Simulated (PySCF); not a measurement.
# SbSe: changing the method

What do other methods print for SbSe?

The runs use PySCF 2.14.0; each script names its method and basis.

9 further runs of the same task are left out: 2 for a known fault of the program, 7 that didn't finish.

## (1) Where the work starts

SbSe: 2 atoms, charge 0, spin multiplicity 2.

Bond lengths: Sb1–Se2 2.604 Å.

## (2) The run that the others are compared with

input.py reads:

```python
from pyscf import gto, scf, mp

mol = gto.M(
    atom='Sb 0 0 0; Se 0 0 2.604',
    basis='def2-svp',
    ecp={'Sb': 'def2-svp'},
    charge=0,
    spin=1,
    verbose=4,
)
mf = scf.UHF(mol)
mf.kernel()
mp.MP2(mf).kernel()
mf.dip_moment()
print('orbital energies (hartree):', [e[max(0, n-3):n+3].round(4) for e, n in zip(mf.mo_energy, mol.nelec)])
```

Command:

```bash
> OMP_NUM_THREADS=1 python input.py
```

Output:

```text
PySCF version 2.14.0

[INPUT] verbose = 4
[INPUT] num. atoms = 2
[INPUT] num. electrons = 57
[INPUT] charge = 0
[INPUT] spin (= nelec alpha-beta = 2S) = 1
[INPUT] symmetry False subgroup None
[INPUT] Mole.unit = angstrom
[INPUT] Symbol           X                Y                Z      unit          X                Y                Z       unit  Magmom
[INPUT]  1 Sb     0.000000000000   0.000000000000   0.000000000000 AA    0.000000000000   0.000000000000   0.000000000000 Bohr   0.0
[INPUT]  2 Se     0.000000000000   0.000000000000   2.604000000000 AA    0.000000000000   0.000000000000   4.920846828367 Bohr   0.0

nuclear repulsion = 158.915736919908
number of shells = 22
number of NR pGTOs = 135
number of NR cGTOs = 58
basis = def2-svp
ecp = {'Sb': 'def2-svp'}

******** <class 'pyscf.scf.uhf.UHF'> ********
method = UHF
initial guess = minao
damping factor = 0
level_shift factor = 0
DIIS = <class 'pyscf.scf.diis.CDIIS'>
diis_start_cycle = 1
diis_space = 8
diis_damp = 0
SCF conv_tol = 1e-09
SCF conv_tol_grad = None
SCF max_cycles = 50
direct_scf = True
direct_scf_tol = 1e-13
number electrons alpha = 29  beta = 28
Set gradient conv threshold to 3.16228e-05
init E= -2611.88474840747

[... the frontier-level lines of each cycle are left out ...]

cycle= 1 E= -2636.73656052964  delta_E= -24.9  |g|= 1.59  |ddm|= 6.57
cycle= 2 E= -2635.73439407436  delta_E=    1  |g|= 1.81  |ddm|= 8.43
cycle= 3 E= -2638.74021735518  delta_E= -3.01  |g|= 0.25  |ddm|= 7.72
cycle= 4 E= -2638.77664494454  delta_E= -0.0364  |g|= 0.138  |ddm|= 0.408
cycle= 5 E= -2638.78697418177  delta_E= -0.0103  |g|= 0.0512  |ddm|= 0.164
cycle= 6 E= -2638.79035733503  delta_E= -0.00338  |g|= 0.0157  |ddm|= 0.117
cycle= 7 E= -2638.79132536713  delta_E= -0.000968  |g|= 0.0114  |ddm|= 0.0561
cycle= 8 E= -2638.79235112938  delta_E= -0.00103  |g|= 0.0104  |ddm|= 0.0647
cycle= 9 E= -2638.79327285874  delta_E= -0.000922  |g|= 0.00983  |ddm|= 0.0584
cycle= 10 E= -2638.79347444441  delta_E= -0.000202  |g|= 0.00993  |ddm|= 0.0123
cycle= 11 E= -2638.79310254269  delta_E= 0.000372  |g|= 0.00842  |ddm|= 0.0442
cycle= 12 E= -2638.79304965256  delta_E= 5.29e-05  |g|= 0.00742  |ddm|= 0.0577
cycle= 13 E= -2638.79366749123  delta_E= -0.000618  |g|= 0.00647  |ddm|= 0.0543
cycle= 14 E= -2638.7937157353  delta_E= -4.82e-05  |g|= 0.0184  |ddm|= 0.242
cycle= 15 E= -2638.79450670928  delta_E= -0.000791  |g|= 0.00151  |ddm|= 0.114
cycle= 16 E= -2638.79450857636  delta_E= -1.87e-06  |g|= 0.00202  |ddm|= 0.0296
cycle= 17 E= -2638.7945224392  delta_E= -1.39e-05  |g|= 0.000402  |ddm|= 0.0131
cycle= 18 E= -2638.79452320515  delta_E= -7.66e-07  |g|= 0.000302  |ddm|= 0.00205
cycle= 19 E= -2638.79452402254  delta_E= -8.17e-07  |g|= 0.000171  |ddm|= 0.00307
cycle= 20 E= -2638.79452425853  delta_E= -2.36e-07  |g|= 9.46e-05  |ddm|= 0.00209
cycle= 21 E= -2638.79452425897  delta_E= -4.44e-10  |g|= 4.72e-05  |ddm|= 0.000868
cycle= 22 E= -2638.79452425457  delta_E= 4.4e-09  |g|= 1.53e-05  |ddm|= 0.000332
cycle= 23 E= -2638.79452425329  delta_E= 1.28e-09  |g|= 1.07e-05  |ddm|= 9.42e-05
cycle= 24 E= -2638.79452425339  delta_E= -1.05e-10  |g|= 1.02e-05  |ddm|= 2.02e-05
Extra cycle  E= -2638.79452425401  delta_E= -6.13e-10  |g|= 1.16e-05  |ddm|= 3.5e-05
converged SCF energy = -2638.79452425401  <S^2> = 0.76711139  2S+1 = 2.0170388

******** <class 'pyscf.mp.ump2.UMP2'> ********
nocc = (np.int64(29), np.int64(28)), nmo = (58, 58)
E(UMP2) = -2639.18263330799  E_corr = -0.388109053981059
E(SCS-UMP2) = -2639.15460333623  E_corr = -0.360079082220373
E_corr(same-spin) = -0.121905902950267
E_corr(oppo-spin) = -0.266203151030792
Dipole moment(X, Y, Z, Debye):  0.00000, -0.00000, -3.73869
orbital energies (hartree): [array([-0.3767, -0.3268, -0.3019, -0.0539,  0.0629,  0.2895]), array([-3.683e-01, -3.202e-01, -3.140e-01, -4.400e-02, -3.000e-04,
        7.550e-02])]
```

Wall time 1.6 s (1 thread of Arm Neoverse V2, shared host); peak memory 0.16 GiB.

Base result: E(SCF) = -2638.794524 Eh, E(MP2) − E(SCF) = -0.38811 Eh, ⟨S²⟩ = 0.767, μ = 3.74 D (of the SCF density).

The bond length is a typed value, not an optimised one.

## (3) MP2

Variant 1 changes frozen orbitals: none → 13.

Edit input.py of step 2 so:

```diff
@@ -12,3 +12,3 @@
 mf.kernel()
-mp.MP2(mf).kernel()
+mp.MP2(mf, frozen=13).kernel()
 mf.dip_moment()
```

Command:

```bash
> OMP_NUM_THREADS=1 python input.py
```

Output:

```text
[... 36 set-up lines left out, the same as in an earlier log ...]
init E= -2611.88474840747

[... the frontier-level lines of each cycle are left out ...]

cycle= 1 E= -2636.73656052964  delta_E= -24.9  |g|= 1.59  |ddm|= 6.57
cycle= 2 E= -2635.73439407436  delta_E=    1  |g|= 1.81  |ddm|= 8.43
cycle= 3 E= -2638.74021735518  delta_E= -3.01  |g|= 0.25  |ddm|= 7.72
cycle= 4 E= -2638.77664494454  delta_E= -0.0364  |g|= 0.138  |ddm|= 0.408
cycle= 5 E= -2638.78697418177  delta_E= -0.0103  |g|= 0.0512  |ddm|= 0.164
cycle= 6 E= -2638.79035733503  delta_E= -0.00338  |g|= 0.0157  |ddm|= 0.117
cycle= 7 E= -2638.79132536713  delta_E= -0.000968  |g|= 0.0114  |ddm|= 0.0561
cycle= 8 E= -2638.79235112938  delta_E= -0.00103  |g|= 0.0104  |ddm|= 0.0647
cycle= 9 E= -2638.79327285874  delta_E= -0.000922  |g|= 0.00983  |ddm|= 0.0584
cycle= 10 E= -2638.79347444441  delta_E= -0.000202  |g|= 0.00993  |ddm|= 0.0123
cycle= 11 E= -2638.79310254269  delta_E= 0.000372  |g|= 0.00842  |ddm|= 0.0442
cycle= 12 E= -2638.79304965256  delta_E= 5.29e-05  |g|= 0.00742  |ddm|= 0.0577
cycle= 13 E= -2638.79366749123  delta_E= -0.000618  |g|= 0.00647  |ddm|= 0.0543
cycle= 14 E= -2638.7937157353  delta_E= -4.82e-05  |g|= 0.0184  |ddm|= 0.242
cycle= 15 E= -2638.79450670928  delta_E= -0.000791  |g|= 0.00151  |ddm|= 0.114
cycle= 16 E= -2638.79450857636  delta_E= -1.87e-06  |g|= 0.00202  |ddm|= 0.0296
cycle= 17 E= -2638.7945224392  delta_E= -1.39e-05  |g|= 0.000402  |ddm|= 0.0131
cycle= 18 E= -2638.79452320515  delta_E= -7.66e-07  |g|= 0.000302  |ddm|= 0.00205
cycle= 19 E= -2638.79452402254  delta_E= -8.17e-07  |g|= 0.000171  |ddm|= 0.00307
cycle= 20 E= -2638.79452425853  delta_E= -2.36e-07  |g|= 9.46e-05  |ddm|= 0.00209
cycle= 21 E= -2638.79452425897  delta_E= -4.44e-10  |g|= 4.72e-05  |ddm|= 0.000868
cycle= 22 E= -2638.79452425457  delta_E= 4.4e-09  |g|= 1.53e-05  |ddm|= 0.000332
cycle= 23 E= -2638.79452425329  delta_E= 1.28e-09  |g|= 1.07e-05  |ddm|= 9.42e-05
cycle= 24 E= -2638.79452425339  delta_E= -1.05e-10  |g|= 1.02e-05  |ddm|= 2.02e-05
Extra cycle  E= -2638.79452425401  delta_E= -6.13e-10  |g|= 1.16e-05  |ddm|= 3.5e-05
converged SCF energy = -2638.79452425401  <S^2> = 0.76711139  2S+1 = 2.0170388

******** <class 'pyscf.mp.ump2.UMP2'> ********
nocc = (np.int64(16), np.int64(15)), nmo = (45, 45)
frozen orbitals 13
E(UMP2) = -2639.13194764553  E_corr = -0.33742339151858
E(SCS-UMP2) = -2639.10835083659  E_corr = -0.313826582585297
E_corr(same-spin) = -0.105094023734999
E_corr(oppo-spin) = -0.232329367783581
Dipole moment(X, Y, Z, Debye):  0.00000, -0.00000, -3.73869
orbital energies (hartree): [array([-0.3767, -0.3268, -0.3019, -0.0539,  0.0629,  0.2895]), array([-3.683e-01, -3.202e-01, -3.140e-01, -4.400e-02, -3.000e-04,
        7.550e-02])]
```

Wall time 1.4 s (1 thread of Arm Neoverse V2, shared host).

Result: E(SCF) = -2638.794524 Eh (no change), E(MP2) − E(SCF) = -0.33742 Eh, ⟨S²⟩ = 0.767, μ = 3.74 D (of the SCF density).

## (4) Population analysis

Variant 2 changes step after the SCF: mp2 → analyze.

Edit input.py of step 2 so:

```diff
@@ -1,2 +1,2 @@
-from pyscf import gto, scf, mp
+from pyscf import gto, scf
 
@@ -12,3 +12,3 @@
 mf.kernel()
-mp.MP2(mf).kernel()
+mf.mulliken_pop()
 mf.dip_moment()
```

Command:

```bash
> OMP_NUM_THREADS=1 python input.py
```

Output:

```text
[... 36 set-up lines left out, the same as in an earlier log ...]
init E= -2611.88474840747

[... the frontier-level lines of each cycle are left out ...]

cycle= 1 E= -2636.73656052964  delta_E= -24.9  |g|= 1.59  |ddm|= 6.57
cycle= 2 E= -2635.73439407436  delta_E=    1  |g|= 1.81  |ddm|= 8.43
cycle= 3 E= -2638.74021735518  delta_E= -3.01  |g|= 0.25  |ddm|= 7.72
cycle= 4 E= -2638.77664494454  delta_E= -0.0364  |g|= 0.138  |ddm|= 0.408
cycle= 5 E= -2638.78697418177  delta_E= -0.0103  |g|= 0.0512  |ddm|= 0.164
cycle= 6 E= -2638.79035733503  delta_E= -0.00338  |g|= 0.0157  |ddm|= 0.117
cycle= 7 E= -2638.79132536713  delta_E= -0.000968  |g|= 0.0114  |ddm|= 0.0561
cycle= 8 E= -2638.79235112938  delta_E= -0.00103  |g|= 0.0104  |ddm|= 0.0647
cycle= 9 E= -2638.79327285874  delta_E= -0.000922  |g|= 0.00983  |ddm|= 0.0584
cycle= 10 E= -2638.79347444441  delta_E= -0.000202  |g|= 0.00993  |ddm|= 0.0123
cycle= 11 E= -2638.79310254269  delta_E= 0.000372  |g|= 0.00842  |ddm|= 0.0442
cycle= 12 E= -2638.79304965256  delta_E= 5.29e-05  |g|= 0.00742  |ddm|= 0.0577
cycle= 13 E= -2638.79366749123  delta_E= -0.000618  |g|= 0.00647  |ddm|= 0.0543
cycle= 14 E= -2638.7937157353  delta_E= -4.82e-05  |g|= 0.0184  |ddm|= 0.242
cycle= 15 E= -2638.79450670928  delta_E= -0.000791  |g|= 0.00151  |ddm|= 0.114
cycle= 16 E= -2638.79450857636  delta_E= -1.87e-06  |g|= 0.00202  |ddm|= 0.0296
cycle= 17 E= -2638.7945224392  delta_E= -1.39e-05  |g|= 0.000402  |ddm|= 0.0131
cycle= 18 E= -2638.79452320515  delta_E= -7.66e-07  |g|= 0.000302  |ddm|= 0.00205
cycle= 19 E= -2638.79452402254  delta_E= -8.17e-07  |g|= 0.000171  |ddm|= 0.00307
cycle= 20 E= -2638.79452425853  delta_E= -2.36e-07  |g|= 9.46e-05  |ddm|= 0.00209
cycle= 21 E= -2638.79452425897  delta_E= -4.44e-10  |g|= 4.72e-05  |ddm|= 0.000868
cycle= 22 E= -2638.79452425457  delta_E= 4.4e-09  |g|= 1.53e-05  |ddm|= 0.000332
cycle= 23 E= -2638.79452425329  delta_E= 1.28e-09  |g|= 1.07e-05  |ddm|= 9.42e-05
cycle= 24 E= -2638.79452425339  delta_E= -1.05e-10  |g|= 1.02e-05  |ddm|= 2.02e-05
Extra cycle  E= -2638.79452425401  delta_E= -6.13e-10  |g|= 1.16e-05  |ddm|= 3.5e-05
converged SCF energy = -2638.79452425401  <S^2> = 0.76711139  2S+1 = 2.0170388
 ** Mulliken pop       alpha | beta **
pop of  0 Sb 4s        1.05376 | 1.05374
pop of  0 Sb 5s       -0.03752 | -0.03764
pop of  0 Sb 6s        0.63528 | 0.63847
pop of  0 Sb 7s        0.31003 | 0.29467
pop of  0 Sb 4px       0.49612 | 0.49942
pop of  0 Sb 4py       0.48257 | 0.50252
pop of  0 Sb 4pz       0.49093 | 0.49216
pop of  0 Sb 5px       0.50519 | 0.50127
pop of  0 Sb 5py       0.52284 | 0.49750
pop of  0 Sb 5pz       0.51212 | 0.51083
pop of  0 Sb 6px       0.18053 | 0.11564
pop of  0 Sb 6py       0.44922 | 0.05266
pop of  0 Sb 6pz       0.29457 | 0.27061
pop of  0 Sb 7px       0.21301 | 0.17446
pop of  0 Sb 7py       0.41492 | 0.08922
pop of  0 Sb 7pz       0.19403 | 0.18009
pop of  0 Sb 4dxy      0.98058 | 0.98397
pop of  0 Sb 4dyz      0.98073 | 0.98370
pop of  0 Sb 4dz^2     0.98082 | 0.98252
pop of  0 Sb 4dxz      0.98184 | 0.98269
pop of  0 Sb 4dx2-y2    0.98057 | 0.98396
pop of  0 Sb 5dxy      0.02032 | 0.01674
pop of  0 Sb 5dyz      0.02944 | 0.02705
pop of  0 Sb 5dz^2     0.03470 | 0.03097
pop of  0 Sb 5dxz      0.02923 | 0.02872
pop of  0 Sb 5dx2-y2    0.02009 | 0.01656
pop of  1 Se 1s        0.99997 | 0.99997
pop of  1 Se 2s        0.99991 | 0.99991
pop of  1 Se 3s        0.99822 | 0.99819
pop of  1 Se 4s        0.67352 | 0.66771
pop of  1 Se 5s        0.30742 | 0.31187
pop of  1 Se 2px       0.99952 | 0.99950
pop of  1 Se 2py       0.99958 | 0.99954
pop of  1 Se 2pz       0.99946 | 0.99947
pop of  1 Se 3px       0.99706 | 0.99680
pop of  1 Se 3py       0.99787 | 0.99747
pop of  1 Se 3pz       0.99641 | 0.99661
pop of  1 Se 4px       0.29329 | 0.25441
pop of  1 Se 4py       0.38255 | 0.32024
pop of  1 Se 4pz       0.23441 | 0.25420
pop of  1 Se 5px       0.47559 | 0.44208
pop of  1 Se 5py       0.56229 | 0.52686
pop of  1 Se 5pz       0.31055 | 0.34558
pop of  1 Se 3dxy      0.82093 | 0.82148
pop of  1 Se 3dyz      0.82078 | 0.82101
pop of  1 Se 3dz^2     0.82067 | 0.82073
pop of  1 Se 3dxz      0.82049 | 0.82067
pop of  1 Se 3dx2-y2    0.82093 | 0.82148
pop of  1 Se 4dxy      0.17435 | 0.17403
pop of  1 Se 4dyz      0.17462 | 0.17441
pop of  1 Se 4dz^2     0.17509 | 0.17500
pop of  1 Se 4dxz      0.17496 | 0.17482
pop of  1 Se 4dx2-y2    0.17435 | 0.17403
pop of  1 Se 5dxy      0.00474 | 0.00450
pop of  1 Se 5dyz      0.00726 | 0.00783
pop of  1 Se 5dz^2     0.01405 | 0.01310
pop of  1 Se 5dxz      0.00850 | 0.00953
pop of  1 Se 5dx2-y2    0.00474 | 0.00450
In total            29.00000 | 28.00000
 ** Mulliken atomic charges   ( Nelec_alpha | Nelec_beta ) **
charge of  0Sb =      0.37157  (    11.75594     10.87250 )
charge of  1Se =     -0.37157  (    17.24406     17.12750 )
Dipole moment(X, Y, Z, Debye):  0.00000, -0.00000, -3.73869
orbital energies (hartree): [array([-0.3767, -0.3268, -0.3019, -0.0539,  0.0629,  0.2895]), array([-3.683e-01, -3.202e-01, -3.140e-01, -4.400e-02, -3.000e-04,
        7.550e-02])]
```

It took 1.2 s on 1 thread of Arm Neoverse V2, shared host.

Outcome: E(SCF) = -2638.794524 Eh (no change), ⟨S²⟩ = 0.767, μ = 3.74 D.

## (5) Frequency run

Variant 3 changes step after the SCF: mp2 → frequency.

Edit input.py of step 2 so:

```diff
@@ -1,2 +1,3 @@
-from pyscf import gto, scf, mp
+from pyscf import gto, scf
+from pyscf.hessian import thermo
 
@@ -12,3 +13,4 @@
 mf.kernel()
-mp.MP2(mf).kernel()
+hess = mf.Hessian().kernel()
+print('wavenumber (cm^-1) =', thermo.harmonic_analysis(mol, hess)['freq_wavenumber'].round(1))
 mf.dip_moment()
```

Command:

```bash
> OMP_NUM_THREADS=1 python input.py
```

Output:

```text
[... 36 set-up lines left out, the same as in an earlier log ...]
init E= -2611.88474840747

[... the frontier-level lines of each cycle are left out ...]

cycle= 1 E= -2636.73656052964  delta_E= -24.9  |g|= 1.59  |ddm|= 6.57
cycle= 2 E= -2635.73439407436  delta_E=    1  |g|= 1.81  |ddm|= 8.43
cycle= 3 E= -2638.74021735518  delta_E= -3.01  |g|= 0.25  |ddm|= 7.72
cycle= 4 E= -2638.77664494454  delta_E= -0.0364  |g|= 0.138  |ddm|= 0.408
cycle= 5 E= -2638.78697418177  delta_E= -0.0103  |g|= 0.0512  |ddm|= 0.164
cycle= 6 E= -2638.79035733503  delta_E= -0.00338  |g|= 0.0157  |ddm|= 0.117
cycle= 7 E= -2638.79132536713  delta_E= -0.000968  |g|= 0.0114  |ddm|= 0.0561
cycle= 8 E= -2638.79235112938  delta_E= -0.00103  |g|= 0.0104  |ddm|= 0.0647
cycle= 9 E= -2638.79327285874  delta_E= -0.000922  |g|= 0.00983  |ddm|= 0.0584
cycle= 10 E= -2638.79347444441  delta_E= -0.000202  |g|= 0.00993  |ddm|= 0.0123
cycle= 11 E= -2638.79310254269  delta_E= 0.000372  |g|= 0.00842  |ddm|= 0.0442
cycle= 12 E= -2638.79304965256  delta_E= 5.29e-05  |g|= 0.00742  |ddm|= 0.0577
cycle= 13 E= -2638.79366749123  delta_E= -0.000618  |g|= 0.00647  |ddm|= 0.0543
cycle= 14 E= -2638.7937157353  delta_E= -4.82e-05  |g|= 0.0184  |ddm|= 0.242
cycle= 15 E= -2638.79450670928  delta_E= -0.000791  |g|= 0.00151  |ddm|= 0.114
cycle= 16 E= -2638.79450857636  delta_E= -1.87e-06  |g|= 0.00202  |ddm|= 0.0296
cycle= 17 E= -2638.7945224392  delta_E= -1.39e-05  |g|= 0.000402  |ddm|= 0.0131
cycle= 18 E= -2638.79452320515  delta_E= -7.66e-07  |g|= 0.000302  |ddm|= 0.00205
cycle= 19 E= -2638.79452402254  delta_E= -8.17e-07  |g|= 0.000171  |ddm|= 0.00307
cycle= 20 E= -2638.79452425853  delta_E= -2.36e-07  |g|= 9.46e-05  |ddm|= 0.00209
cycle= 21 E= -2638.79452425897  delta_E= -4.44e-10  |g|= 4.72e-05  |ddm|= 0.000868
cycle= 22 E= -2638.79452425457  delta_E= 4.4e-09  |g|= 1.53e-05  |ddm|= 0.000332
cycle= 23 E= -2638.79452425329  delta_E= 1.28e-09  |g|= 1.07e-05  |ddm|= 9.42e-05
cycle= 24 E= -2638.79452425339  delta_E= -1.05e-10  |g|= 1.02e-05  |ddm|= 2.02e-05
Extra cycle  E= -2638.79452425401  delta_E= -6.13e-10  |g|= 1.16e-05  |ddm|= 3.5e-05
converged SCF energy = -2638.79452425401  <S^2> = 0.76711139  2S+1 = 2.0170388
wavenumber (cm^-1) = [186.3]
Dipole moment(X, Y, Z, Debye):  0.00000, -0.00000, -3.73869
orbital energies (hartree): [array([-0.3767, -0.3268, -0.3019, -0.0539,  0.0629,  0.2895]), array([-3.683e-01, -3.202e-01, -3.140e-01, -4.400e-02, -3.000e-04,
        7.550e-02])]
```

It took 21 s on 1 thread of Arm Neoverse V2, shared host.

This run: E(SCF) = -2638.794524 Eh (no change), ⟨S²⟩ = 0.767, μ = 3.74 D, wavenumbers 186 cm⁻¹.

The bond length is a typed value, not an optimised one, so the wavenumber is not that of the minimum.

(Continued in part 2 of 2.)
